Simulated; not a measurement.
# TiRh3: the cost of one run

Program: an electronic-structure code. Level of theory: DFT PBE, scalar-relativistic, plane waves, PAW. These are calculated values, not measurements.

1 further run of the same task is left out (it didn't finish).

## (1) The structure to begin with

The structure is hexagonal, space group P6/mmm (No. 191). Conventional cell: a = 4.476 Å, b = 4.476 Å, c = 4.516 Å, α = 90.00°, β = 90.00°, γ = 120.00°. Ti (site symmetry 6/mmm) has 8 Rh at 2.26 to 2.58 Å as nearest neighbours. Rh (site symmetry 6/mmm) is surrounded by 2 Ti at 2.26 Å. Rh (site symmetry -6m2) has 3 Rh at 2.58 Å and 3 Ti at 2.58 Å as nearest neighbours.

Structure file:

```cif
data_structure
_symmetry_space_group_name_H-M 'P 1'
_symmetry_Int_Tables_number 1
_cell_length_a 4.4757
_cell_length_b 4.4757
_cell_length_c 4.5162
_cell_angle_alpha 90.000
_cell_angle_beta 90.000
_cell_angle_gamma 120.000
_cell_volume 78.35
loop_
_atom_site_label
_atom_site_type_symbol
_atom_site_fract_x
_atom_site_fract_y
_atom_site_fract_z
_atom_site_occupancy
Ti1 Ti 0.00000 0.00000 0.50000 1
Rh1 Rh 0.00000 0.00000 0.00000 1
Rh2 Rh 0.33333 0.66667 0.50000 1
Rh3 Rh 0.66667 0.33333 0.50000 1
```

It is the end of an earlier relaxation with the same method, from a generated guess; it needn't be the stable form of this composition. At a tolerance of 0.05 Å it has space group P6/mmm (No. 191); it has 19.59 Å³/atom, an uncorrected energy of +0.73 eV/atom over the elements.

## (2) Static run: bands, density of states and charges

The input, input.yaml:

```yaml
crystal:
  lattice:
    - [4.4756717667, 0.0, 0.0]
    - [-2.2378358834, 3.876045449, 0.0]
    - [0.0, 0.0, 4.5162200873]
  atoms:
    - { symbol: Ti, position: [0.0, 0.0, 0.5] }
    - { symbol: Rh, position: [0.0, 0.0, 0.0], spin: 0.14 }
    - { symbol: Rh, position: [0.3333333333, 0.6666666667, 0.5], spin: 0.49 }
    - { symbol: Rh, position: [0.6666666667, 0.3333333333, 0.5], spin: 0.49 }
basis:
  ecutwfc: 420
kpoints:
  mp_grid: { grid: [12, 12, 10] }
  band_path:
    path:
      - [[0.0, 0.0, 0.0], [0.5, 0.0, 0.0], [0.33333333, 0.33333333, 0.0], [0.0, 0.0, 0.0], [0.0, 0.0, 0.5], [0.5, 0.0, 0.5], [0.33333333, 0.33333333, 0.5], [0.0, 0.0, 0.5]]
      - [[0.5, 0.0, 0.5], [0.5, 0.0, 0.0]]
      - [[0.33333333, 0.33333333, 0.5], [0.33333333, 0.33333333, 0.0]]
    npoints: 14
hamiltonian:
  xc: pbe
scf:
  occupations: { method: gaussian, width: 0.1 }
  n_extra_bands: 10
output:
  forces: true
  stress: true
  eigenvalues: true
  populations: true
  dos: { projected: true, de: 0.02, nscf_kmesh: { grid: [15, 15, 12] } }
  bader: true
  write_density: true
  write_potential: true
  elf: true
  volumetric_format: npy
magnetization:
  spin_polarized: true
checkpoint:
  read: start.run
  write: ck
  compress: false
  write_wavefunctions: false
  write_every: 100000
```

The run is started by

```sh
$ dft run input.yaml --threads 1 --pin off --max-ram 2560MiB --backend cpu --events-out ev --progress --plain --runs-dir out
```

Q: Estimate wall time and peak memory on 1 thread of Intel Xeon Platinum 8259CL at 2.50GHz (Skylake/Cascade Lake), shared host.

About 2.6 min, with a peak of 0.81 GiB.
